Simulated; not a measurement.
# HfSnTe4: the cost of one run

Program: an electronic-structure code. Level of theory: DFT PBE, scalar-relativistic, plane waves, PAW, unless a step names another level. These are calculated values, not measurements.

2 further runs of the same task are left out: 1 that didn't finish, 1 set aside as unsound or not needed. Runs told in other sessions of the task aren't counted.

## 1. The starting structure

It takes space group P2/m (No. 10, monoclinic). Conventional cell: a = 7.279 Å, b = 3.989 Å, c = 7.428 Å, α = 90.00°, β = 90.61°, γ = 90.00°. Hf (site symmetry 2/m) is surrounded by 6 Te at 2.90 Å. Sn (site symmetry 2/m) has 6 Te at 2.98 to 3.07 Å in its first shell of neighbours. Te (site symmetry m) has 1 Hf at 2.90 Å and 2 Sn at 2.98 Å in its first shell of neighbours. Te (site symmetry m) is surrounded by 2 Hf at 2.90 Å and 1 Sn at 3.07 Å.

As a file:

```cif
data_structure
_symmetry_space_group_name_H-M 'P2/m'
_symmetry_Int_Tables_number 10
_cell_length_a 7.2791
_cell_length_b 3.9887
_cell_length_c 7.4284
_cell_angle_alpha 90.000
_cell_angle_beta 90.612
_cell_angle_gamma 90.000
_cell_volume 215.67
loop_
_atom_site_label
_atom_site_type_symbol
_atom_site_symmetry_multiplicity
_atom_site_Wyckoff_symbol
_atom_site_fract_x
_atom_site_fract_y
_atom_site_fract_z
_atom_site_occupancy
Hf1 Hf 1 e 0.50000 0.50000 0.00000 1
Sn1 Sn 1 a 0.00000 0.00000 0.00000 1
Te1 Te 2 n 0.18565 0.50000 0.23731 1
Te2 Te 2 m 0.65838 0.00000 0.23872 1
```

The cell was relaxed beforehand at this level, from a generated guess; it is a trial structure. At a tolerance of 0.05 Å it has space group P2/m (No. 10); it has 35.94 Å³/atom, an uncorrected energy of -0.44 eV/atom over the elements and, on its mesh, gap none (metal).

## 2. The same geometry with r2SCAN

input.yaml reads:

```yaml
crystal:
  lattice:
    - [7.279138, 0.0, 0.0]
    - [0.0, 3.9887052, 0.0]
    - [-0.0793855, 0.0, 7.4279856]
  atoms:
    - { symbol: Hf, position: [0.5, 0.5, 0.0] }
    - { symbol: Sn, position: [0.0, 0.0, 0.0] }
    - { symbol: Te, position: [0.185647, 0.5, 0.237314] }
    - { symbol: Te, position: [0.658375, 0.0, 0.238718] }
    - { symbol: Te, position: [0.341625, 0.0, 0.761282] }
    - { symbol: Te, position: [0.814353, 0.5, 0.762686] }
basis:
  ecutwfc: 500
kpoints:
  mp_grid: { grid: [6, 10, 6] }
  band_path:
    path:
      - [0.0, 0.0, 0.0]
      - [0.0, 0.5, 0.0]
      - [0.0, 0.5, 0.5]
      - [0.0, 0.0, 0.5]
      - [0.0, 0.0, 0.0]
      - [-0.5, 0.0, 0.5]
      - [-0.5, 0.5, 0.5]
      - [0.0, 0.5, 0.0]
      - [-0.5, 0.5, 0.0]
      - [-0.5, 0.0, 0.0]
      - [0.0, 0.0, 0.0]
    npoints: 14
hamiltonian:
  xc: r2scan
scf:
  occupations: { method: gaussian, width: 0.1 }
  n_extra_bands: 15
output:
  forces: true
  stress: true
  eigenvalues: true
  populations: true
  dos: { projected: true, de: 0.02, nscf_kmesh: { grid: [8, 12, 8] } }
  bader: true
  write_density: true
  write_potential: true
  elf: true
  volumetric_format: npy
```

Command:

```console
> dft run input.yaml --threads 4 --pin off --max-ram 8192MiB --backend cpu --events-out ev --progress --plain --runs-dir out
```

What time and memory should one allow on 4 threads of Arm Neoverse V2, shared host?

About 2.9 min, with a peak of 3.1 GiB.
